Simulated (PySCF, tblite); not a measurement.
# C₇H₁₂AsN: geometry, infrared bands and NMR shifts

What infrared bands and NMR shifts should C₇H₁₂AsN (`N#CC[C@@H]1CCCC[AsH]1`) show?

Programs: tblite 0.8.0 and PySCF 2.14.0, with density-fitted response routines of our own. Each step states its level of theory. These are calculated values for one molecule in the gas phase, unless marked as measured. Atoms count from 0, in the outputs and in this text.

## Step 1: The starting structure

21 atoms, charge 0, multiplicity 1; geometry from: force field or distance geometry start.

Bonds of the start (Å): N0–C1 1.17, C1–C2 1.43, C2–C3 1.50, C3–C4 1.50, C4–C5 1.53, C5–C6 1.51, C6–C7 1.50, C7–As8 1.97, As8–C3 1.98, C2–H9 1.10, C2–H10 1.12, C3–H11 1.12, C4–H12 1.10, C4–H13 1.11, C5–H14 1.11, C5–H15 1.10, C6–H16 1.11, C6–H17 1.12, C7–H18 1.11, C7–H19 1.11, As8–H20 1.57.

## Step 2: Optimising the geometry with GFN2-xTB

The job: settings as JSON, then the geometry in Å.

```
{"job": {"kind": "relax", "xc": "GFN2-xTB", "basis": "xTB"}, "charge": 0, "multiplicity": 1}
N      4.191700    -0.488600    -0.654700
C      3.247600     0.164000    -0.423100
C      2.112900     0.970300    -0.090400
C      0.988600     0.228800     0.578100
C      0.429200    -0.915800    -0.211200
C     -0.832200    -1.371500     0.519000
C     -2.026000    -0.749800    -0.162600
C     -2.211300     0.694200     0.202900
As    -0.546500     1.411300     0.967600
H      1.706400     1.485900    -0.968100
H      2.440900     1.736000     0.662600
H      1.320200    -0.171500     1.571400
H      0.151000    -0.634600    -1.235400
H      1.156900    -1.755100    -0.267800
H     -0.782700    -0.934200     1.536200
H     -0.897200    -2.460000     0.624400
H     -2.921200    -1.356000     0.066300
H     -1.817200    -0.816700    -1.256600
H     -2.458500     1.278800    -0.711800
H     -3.007400     0.839500     0.963400
H     -0.254300     2.861800     0.444100
```

Command:

```
> OMP_NUM_THREADS=1 python probes_run.py task.json out
```

This one command runs all jobs of the session in turn.

Standard output:

```text
step      E/eV     max force
  0    -715.81051    3.702
  1    -715.79987   11.713
  2    -716.28979    1.629
  3    -716.42318    1.018
  4    -716.54639    0.669
  5    -716.58073    0.596
  6    -716.64361    0.880
  7    -716.68657    0.953
  8    -716.73221    0.599
  9    -716.77026    0.447
 10    -716.80116    0.520
 11    -716.81834    0.446
 12    -716.83443    0.300
 13    -716.84986    0.365
 14    -716.86352    0.333
 15    -716.87572    0.273
 16    -716.88756    0.263
 17    -716.89835    0.269
 18    -716.90620    0.208
 19    -716.91104    0.133
 20    -716.91514    0.152
 21    -716.91919    0.140
 22    -716.92240    0.161
 23    -716.92486    0.140
 24    -716.92699    0.088
 25    -716.92874    0.125
 26    -716.93001    0.111
 27    -716.93086    0.066
 28    -716.93149    0.058
 29    -716.93207    0.069
 30    -716.93254    0.055
 31    -716.93288    0.060
 32    -716.93314    0.044
 33    -716.93342    0.041
 34    -716.93375    0.048
 35    -716.93418    0.060
 36    -716.93476    0.073
 37    -716.93547    0.073
 38    -716.93622    0.073
 39    -716.93691    0.068
 40    -716.93760    0.073
 41    -716.93851    0.079
 42    -716.93983    0.107
 43    -716.94166    0.155
 44    -716.94399    0.181
 45    -716.94699    0.167
 46    -716.95135    0.156
 47    -716.95792    0.229
 48    -716.96726    0.290
 49    -716.97860    0.302
 50    -716.96788    1.065
 51    -716.99433    0.513
 52    -717.00600    0.207
 53    -717.02217    0.275
 54    -717.04879    0.329
 55    -717.07085    0.610
 56    -717.10281    0.404
 57    -717.12224    0.307
 58    -717.14670    0.389
 59    -717.15817    0.318
 60    -717.17523    0.704
 61    -717.19346    0.301
 62    -717.20650    0.183
 63    -717.21751    0.175
 64    -717.22526    0.182
 65    -717.23056    0.155
 66    -717.23528    0.165
 67    -717.24027    0.151
 68    -717.24549    0.144
 69    -717.24983    0.136
 70    -717.25540    0.140
 71    -717.26045    0.135
 72    -717.26452    0.151
 73    -717.26771    0.143
 74    -717.27077    0.149
 75    -717.27333    0.147
 76    -717.27542    0.110
 77    -717.27685    0.077
 78    -717.27803    0.072
 79    -717.27915    0.066
 80    -717.28047    0.088
 81    -717.28137    0.088
 82    -717.28199    0.063
 83    -717.28246    0.057
 84    -717.28291    0.042
 85    -717.28328    0.034
 86    -717.28354    0.036
 87    -717.28373    0.035
 88    -717.28391    0.041
 89    -717.28409    0.049
 90    -717.28424    0.047
 91    -717.28436    0.034
 92    -717.28449    0.024
 93    -717.28463    0.023
 94    -717.28475    0.042
 95    -717.28484    0.045
 96    -717.28494    0.042
 97    -717.28507    0.024
 98    -717.28523    0.027
 99    -717.28538    0.030
100    -717.28548    0.027
101    -717.28557    0.029
102    -717.28570    0.028
103    -717.28587    0.033
104    -717.28603    0.040
105    -717.28617    0.040
106    -717.28627    0.016
107    -717.28635    0.015
108    -717.28639    0.016
109    -717.28641    0.015
110    -717.28643    0.011
111    -717.28645    0.011
112    -717.28647    0.009
```

Along the way: (not every step is listed) (the energy doesn't fall at every step)

| step | energy from step 0 (eV) | largest force (eV/Å) |
| --- | --- | --- |
| 0 | 0.0000 | 3.7021 |
| 1 | 0.0106 | 11.7133 |
| 2 | -0.4793 | 1.6287 |
| 3 | -0.6127 | 1.0183 |
| 4 | -0.7359 | 0.6687 |
| 5 | -0.7702 | 0.5962 |
| 6 | -0.8331 | 0.8802 |
| 7 | -0.8761 | 0.9529 |
| 8 | -0.9217 | 0.5991 |
| 17 | -1.0878 | 0.2686 |
| 26 | -1.1195 | 0.1114 |
| 35 | -1.1237 | 0.0599 |
| 44 | -1.1335 | 0.1807 |
| 53 | -1.2117 | 0.2750 |
| 62 | -1.3960 | 0.1830 |
| 71 | -1.4499 | 0.1352 |
| 80 | -1.4700 | 0.0884 |
| 89 | -1.4736 | 0.0494 |
| 98 | -1.4747 | 0.0269 |
| 107 | -1.4758 | 0.0145 |
| 108 | -1.4759 | 0.0164 |
| 109 | -1.4759 | 0.0148 |
| 110 | -1.4759 | 0.0112 |
| 111 | -1.4759 | 0.0110 |
| 112 | -1.4760 | 0.0086 |

Distances of close pairs at the start and the end, largest changes first:

| bond | before (Å) | after (Å) | change (Å) |
| --- | --- | --- | --- |
| As8–H20 | 1.570 | 1.515 | -0.055 |
| C2–C3 | 1.504 | 1.538 | +0.034 |
| N0–C1 | 1.171 | 1.144 | -0.027 |
| C3–C4 | 1.499 | 1.525 | +0.026 |
| C2–H10 | 1.123 | 1.097 | -0.026 |
| C3–As8 | 1.976 | 1.999 | +0.023 |
| C3–H11 | 1.121 | 1.099 | -0.022 |
| C6–C7 | 1.501 | 1.522 | +0.021 |

The end geometry stands in the next job.

## Step 3: Infrared spectrum with GFN2-xTB

The job: settings as JSON, then the geometry in Å.

```
{"job": {"kind": "ir", "xc": "GFN2-xTB", "basis": "xTB"}, "charge": 0, "multiplicity": 1}
N      4.062733    -0.704376     0.423387
C      3.248790     0.071317     0.213216
C      2.194322     1.021743    -0.024344
C      0.839557     0.472886     0.453361
C      0.464622    -0.787743    -0.318081
C     -0.821753    -1.433577     0.189768
C     -2.058704    -0.587644    -0.099192
C     -2.077510     0.713812     0.689789
As    -0.545435     1.907757     0.311169
H      2.151561     1.242836    -1.097092
H      2.437753     1.949635     0.508284
H      0.929282     0.218971     1.518719
H      0.347088    -0.543644    -1.380548
H      1.280657    -1.513967    -0.237168
H     -0.741124    -1.606853     1.266521
H     -0.938814    -2.406458    -0.293903
H     -2.951556    -1.170626     0.147096
H     -2.097094    -0.366152    -1.170979
H     -3.003699     1.260129     0.483982
H     -2.067676     0.498048     1.763786
H     -0.661921     1.780850    -1.193540
```

Standard output:

```text
mode    cm-1     km/mol
  1      60.4      3.90
  2      83.9      5.85
  3     124.0      5.47
  4     187.9      0.11
  5     207.6      1.82
  6     249.1      1.00
  7     304.8      1.36
  8     354.6      2.19
  9     373.0      7.67
 10     387.6      2.07
 11     460.5     12.42
 12     514.3      8.89
 13     547.5     31.79
 14     623.9     18.34
 15     689.3     18.03
 16     746.3     30.02
 17     802.3     34.67
 18     838.1      2.93
 19     887.4      3.63
 20     908.7      7.08
 21     923.3     14.39
 22     980.3      5.62
 23    1003.9     10.44
 24    1028.7      7.58
 25    1052.5      2.78
 26    1080.1      0.80
 27    1093.7      5.76
 28    1133.8      3.02
 29    1143.8     11.51
 30    1180.4      3.35
 31    1203.5      4.82
 32    1232.1      0.36
 33    1243.3      0.92
 34    1276.2      6.29
 35    1289.4      6.44
 36    1299.0      5.36
 37    1346.7      0.85
 38    1356.0      2.90
 39    1359.4      1.70
 40    1415.9      5.74
 41    1452.1      0.28
 42    1483.0      0.28
 43    1486.8      5.17
 44    1496.3      1.58
 45    1852.7    726.22
 46    2406.0    216.83
 47    2878.3     38.01
 48    2909.1     28.86
 49    2911.7     29.16
 50    2919.1     26.51
 51    2927.9     19.33
 52    2930.1     35.67
 53    2933.4     72.69
 54    2942.5     38.87
 55    2950.1     66.39
 56    2959.7    102.19
 57    2975.6     64.09
```

Which atoms move in the most intense modes:

| cm⁻¹ | km/mol | atoms |
| --- | --- | --- |
| 1853 | 726.2 | H20 99 % |
| 2406 | 216.8 | C1 60 %, N0 39 % |
| 2878 | 38.0 | H11 91 % |
| 2933 | 72.7 | H17 56 %, H16 21 % |
| 2942 | 38.9 | H13 74 %, H12 14 % |
| 2950 | 66.4 | H16 57 %, H17 24 % |
| 2960 | 102.2 | H14 69 %, H15 13 % |
| 2976 | 64.1 | H15 73 %, H14 18 % |

## Step 4: Shielding tensors: PBE0/pcSseg-1

Settings changed since step 3:

```diff
@@ -1,2 +1,2 @@
-{"job": {"kind": "ir", "xc": "GFN2-xTB", "basis": "xTB"}, "charge": 0, "multiplicity": 1}
+{"job": {"kind": "nmr", "xc": "PBE0", "basis": "pcSseg-1"}, "charge": 0, "multiplicity": 1}
 N      4.062733    -0.704376     0.423387
```

Method: GIAO PBE0/pcSseg-1 NMR shielding, non-relativistic, gas phase.

Standard output:

```text
coarse grid: 78376 points
cycle   1  E = -2563.5571994738  dE =  2.371e-01  |g| = 8.411e-01  |ddm| = 4.292e+00
cycle   2  E = -2563.4190684844  dE =  1.381e-01  |g| = 1.066e+00  |ddm| = 1.326e+00
cycle   3  E = -2563.6080378263  dE = -1.890e-01  |g| = 3.906e-01  |ddm| = 1.044e+00
cycle   4  E = -2563.6384332233  dE = -3.040e-02  |g| = 9.637e-02  |ddm| = 2.898e-01
cycle   5  E = -2563.6401848931  dE = -1.752e-03  |g| = 2.332e-02  |ddm| = 1.016e-01
cycle   6  E = -2563.6403257406  dE = -1.408e-04  |g| = 4.908e-03  |ddm| = 2.477e-02
cycle   7  E = -2563.6403303627  dE = -4.622e-06  |g| = 1.227e-03  |ddm| = 5.694e-03
final grid: 166992 points
cycle   8  E = -2563.6403960162  dE = -5.314e-09  |g| = 1.499e-03  |ddm| = 4.353e-03
cycle   9  E = -2563.6403955762  dE =  4.400e-07  |g| = 2.097e-03  |ddm| = 3.496e-03
cycle  10  E = -2563.6403965301  dE = -9.539e-07  |g| = 3.957e-04  |ddm| = 1.866e-03
cycle  11  E = -2563.6403965640  dE = -3.391e-08  |g| = 6.610e-05  |ddm| = 3.185e-04
cycle  12  E = -2563.6403965649  dE = -9.386e-10  |g| = 1.845e-05  |ddm| = 7.539e-05
converged SCF energy = -2563.6403965649

GIAO shielding tensors (ppm)
atom      isotropic    diamagn.    paramagn.     s11        s22        s33       span
  0 N      -32.607     339.801    -372.408   -203.827   -192.180    298.185    502.012
  1 C       63.354     258.910    -195.556    -55.180    -47.591    292.832    348.013
  2 C      162.230     247.473     -85.243    142.740    160.783    183.166     40.426
  3 C      149.332     249.609    -100.277    141.430    146.855    159.712     18.282
  4 C      145.493     249.383    -103.891    131.434    149.168    155.875     24.441
  5 C      154.043     247.116     -93.073    149.741    155.590    156.796      7.055
  6 C      152.056     246.921     -94.865    142.622    151.077    162.468     19.846
  7 C      161.207     247.950     -86.743    151.124    161.841    170.655     19.530
  8 As    1431.365    2873.832   -1442.468   1372.710   1414.162   1507.223    134.514
  9 H       29.762      28.462       1.300     24.537     30.224     34.524      9.987
 10 H       29.132      26.802       2.329     22.750     29.627     35.018     12.268
 11 H       30.167      33.661      -3.494     26.534     29.411     34.556      8.022
 12 H       30.536      33.138      -2.601     27.678     29.152     34.779      7.101
 13 H       28.803      33.549      -4.746     22.783     29.137     34.488     11.705
 14 H       30.384      32.010      -1.626     26.774     28.540     35.839      9.065
 15 H       29.573      30.711      -1.138     23.842     27.915     36.960     13.118
 16 H       29.372      28.937       0.435     23.897     27.347     36.871     12.975
 17 H       30.223      30.842      -0.619     27.116     27.928     35.623      8.507
 18 H       29.846      29.127       0.719     23.847     27.644     38.048     14.201
 19 H       30.185      30.383      -0.198     25.943     27.929     36.683     10.740
 20 H       28.510      30.323      -1.814     23.777     24.724     37.028     13.251
```

Run time: 3.1 min. Hardware: 1 thread of Intel Xeon at 2.50GHz, shared host; peak memory 1.1 GiB.

Shifts follow as δ = σ(reference) − σ, with reference shieldings (ppm) from runs at the same level and on the same kind of geometry: ¹H TMS 31.72, ¹³C TMS 186.9, ¹⁵N NH3 267.7, ⁷⁵As AsH3 1989. The references are single molecules in the gas phase, so shifts against H2O, NH3, PH3, H3PO4 or CFCl3 are not on the usual liquid scales and can be off by tens of ppm. Shifts against hydride references such as AlH4− lie on their own scale.

| atoms | environment | σ (ppm) | δ (ppm) |
| --- | --- | --- | --- |
| C1 | nitrile carbon | 63.4 | 123.6 |
| C4 | sp3 CH2 in a ring | 145.5 | 41.4 |
| C3 | sp3 CH bonded to As | 149.3 | 37.6 |
| C6 | sp3 CH2 in a ring | 152.1 | 34.9 |
| C5 | sp3 CH2 in a ring | 154.0 | 32.9 |
| C7 | sp3 CH2 bonded to As | 161.2 | 25.7 |
| C2 | sp3 CH2 α to a nitrile | 162.2 | 24.7 |
| H20 | hydrogen on an arsenic bonded to 2 C, in a 6-membered ring | 28.51 | 3.21 |
| H13 | hydrogen on an sp3 CH2 in a ring | 28.80 | 2.91 |
| H10 | hydrogen on an sp3 CH2 α to a nitrile | 29.13 | 2.59 |
| H16 | hydrogen on an sp3 CH2 in a ring | 29.37 | 2.35 |
| H15 | hydrogen on an sp3 CH2 in a ring | 29.57 | 2.14 |
| H9 | hydrogen on an sp3 CH2 α to a nitrile | 29.76 | 1.96 |
| H18 | hydrogen on an sp3 CH2 bonded to As | 29.85 | 1.87 |
| H11 | hydrogen on an sp3 CH bonded to As | 30.17 | 1.55 |
| H19 | hydrogen on an sp3 CH2 bonded to As | 30.18 | 1.53 |
| H17 | hydrogen on an sp3 CH2 in a ring | 30.22 | 1.49 |
| H14 | hydrogen on an sp3 CH2 in a ring | 30.38 | 1.33 |
| H12 | hydrogen on an sp3 CH2 in a ring | 30.54 | 1.18 |
| N0 | nitrile nitrogen | -32.6 | 300.3 |
| As8 | arsenic bonded to 2 C, H, in a 6-membered ring | 1431 | 557 |

Charges from the same density, by scheme (e):

| atoms | Mulliken | IAO | Hirshfeld | ESP fit |
| --- | --- | --- | --- | --- |
| N0 | -0.25 | -0.26 | -0.23 | -0.49 |
| C1 | 0.06 | 0.14 | 0.09 | 0.43 |
| C2 | -0.11 | -0.30 | -0.05 | -0.51 |
| C3 | -0.50 | -0.26 | -0.06 | 0.13 |
| C4 | -0.16 | -0.26 | -0.08 | -0.28 |
| C5 | -0.20 | -0.25 | -0.07 | 0.00 |
| C6 | -0.21 | -0.25 | -0.07 | -0.08 |
| C7 | -0.37 | -0.43 | -0.12 | 0.04 |
| As8 | 0.17 | 0.33 | 0.17 | -0.28 |

Mayer bond orders: N0–C1 3.05, C1–C2 1.02, C2–C3 0.99, C3–C4 0.96, C4–C5 1.05, C5–C6 1.04, C6–C7 1.01, C7–As8 1.01, As8–C3 0.96.

Ring of atoms C3, C4, C5, C6, C7, As8: NICS(0) -2.0, NICS(1) -2.1, NICS(1)zz 4.8 ppm (means of both faces).

Orbitals, density, ELF and potential are computed afterwards from the orbital file.

Frontier orbitals at PBE0/pcSseg-1, with the share of their density that lies nearest to each atom:

| orbital | energy (eV) | lies on |
| --- | --- | --- |
| HOMO | -7.17 | As8 58 %; C3, C7 about 8 % each; H20 8 % |
| LUMO | 0.14 | As8 28 %; H10, H20 about 10 % each; C1, C3 about 8 % each |

ELF in a plane through or near 9 of the atoms.

Values, 10 rows by 14 columns:
```
0.00 0.00 0.00 0.00 0.00 0.00 0.02 0.04 0.00 0.00 0.00 0.00 0.00 0.00
0.00 0.00 0.00 0.00 0.00 0.01 0.74 0.90 0.55 0.00 0.00 0.00 0.00 0.00
0.00 0.00 0.00 0.04 0.32 0.02 0.88 0.63 0.69 0.04 0.38 0.01 0.00 0.00
0.00 0.00 0.00 0.65 1.00 0.29 0.51 0.43 0.46 0.81 1.00 0.55 0.00 0.00
0.00 0.00 0.09 0.24 0.39 0.84 0.51 0.48 0.68 0.28 0.42 0.02 0.00 0.00
0.00 0.11 0.47 0.29 0.78 0.30 0.84 0.23 0.35 0.50 0.88 0.43 0.00 0.00
0.00 0.38 0.88 0.47 0.54 0.23 0.76 0.80 0.40 0.37 0.99 0.85 0.00 0.00
0.00 0.13 0.79 0.75 0.08 0.59 0.80 0.22 0.88 0.22 0.02 0.00 0.00 0.00
0.00 0.00 0.01 0.01 0.00 0.00 0.00 0.05 0.64 0.09 0.00 0.00 0.00 0.00
0.00 0.00 0.00 0.00 0.00 0.00 0.00 0.00 0.00 0.00 0.00 0.00 0.00 0.00
```
The map spans 13.1 Å across and 9.8 Å up, centred on the molecule. Atoms in the plane (x, y in Å): N0 (-3.9, -1.2), C1 (-3.2, -0.3), C3 (-0.9, 0.4), C5 (1.0, -1.3), C7 (2.0, 1.0), As8 (0.3, 2.0), H10 (-2.6, 1.6), H16 (3.1, -0.8), H18 (2.8, 1.6).

log10 of the density (e/Å³) in the same plane.

Values, 10 rows by 14 columns:
```
-4.0 -4.0 -4.0 -4.0 -4.0 -3.4 -2.7 -2.6 -3.1 -4.0 -4.0 -4.0 -4.0 -4.0
-4.0 -4.0 -4.0 -4.0 -3.6 -2.8 -1.8 -1.5 -1.8 -2.8 -3.8 -4.0 -4.0 -4.0
-4.0 -4.0 -4.0 -2.5 -1.8 -1.9 -0.8 -0.1 -0.7 -1.6 -1.9 -2.9 -4.0 -4.0
-4.0 -4.0 -3.0 -1.4  0.0 -0.8 -0.4  2.0 -0.1 -0.2 -0.4 -1.9 -3.8 -4.0
-4.0 -3.1 -2.0 -0.8  0.2  0.1  0.2 -0.4 -0.2  0.4 -0.8 -2.1 -3.9 -4.0
-4.0 -2.1 -0.9  0.3  0.1 -0.5  0.2 -0.6 -0.4  0.1 -0.5 -1.7 -3.5 -4.0
-3.9 -1.7 -0.1  0.5 -0.7 -1.0 -0.1  0.1  1.3 -0.4 -0.5 -1.6 -3.5 -4.0
-4.0 -2.2 -1.1 -0.9 -1.7 -1.4 -1.0 -0.9 -0.2 -1.3 -2.2 -2.9 -4.0 -4.0
-4.0 -4.0 -2.9 -2.7 -3.3 -3.0 -2.7 -2.1 -1.6 -2.3 -3.6 -4.0 -4.0 -4.0
-4.0 -4.0 -4.0 -4.0 -4.0 -4.0 -4.0 -3.8 -3.5 -3.9 -4.0 -4.0 -4.0 -4.0
```
The map spans 13.1 Å across and 9.8 Å up, centred on the molecule. Atoms in the plane (x, y in Å): N0 (-3.9, -1.2), C1 (-3.2, -0.3), C3 (-0.9, 0.4), C5 (1.0, -1.3), C7 (2.0, 1.0), As8 (0.3, 2.0), H10 (-2.6, 1.6), H16 (3.1, -0.8), H18 (2.8, 1.6).

On the surface of density 0.002 e/bohr³ the electrostatic potential runs from -1.79 V near N0 to 1.15 V near H9.

## Step 5: Results

| quantity | value |
| --- | --- |
| strongest single infrared mode (GFN2-xTB) | 1853 cm⁻¹, 726 km/mol |
| zero-point energy (GFN2-xTB) | 107.8 kcal/mol |
| ¹³C shifts against TMS (PBE0/pcSseg-1) | 123.6, 41.4, 37.6, 34.9, 32.9, 25.7, 24.7 ppm |
| ¹H shifts against TMS (PBE0/pcSseg-1) | 3.21, 2.91, 2.59, 2.35, 2.14, 1.96, 1.87, 1.55, 1.53, 1.49, 1.33, 1.18 ppm |
| ¹⁵N shifts against NH3 (PBE0/pcSseg-1) | 300.3 ppm |
| ⁷⁵As shifts against AsH3 (PBE0/pcSseg-1) | 557 ppm |
| surface potential, least and greatest | -1.79 V and 1.15 V |

**Reading.** Over 112 steps the energy fell by 1.476 eV; of the close pairs, As8–H20 changed most, 1.570 to 1.515 Å. No mode is imaginary among the 57: a minimum at this level. The strongest single mode, at 1853 cm⁻¹, moves mainly H20. Unscaled tight-binding wavenumbers are off by several per cent, some by more. Its intensities can rank the bands wrongly. The most deshielded carbon is C1 (nitrile carbon), at 123.6 ppm: C≡N carbons fall here, among the sp2 signals but without a proton. At PBE0/pcSseg-1: The largest span, 502 ppm, is at N0, where the paramagnetic term is -372 ppm. Spin-orbit coupling is left out, which matters for shieldings and couplings at and beside the heavy atoms.
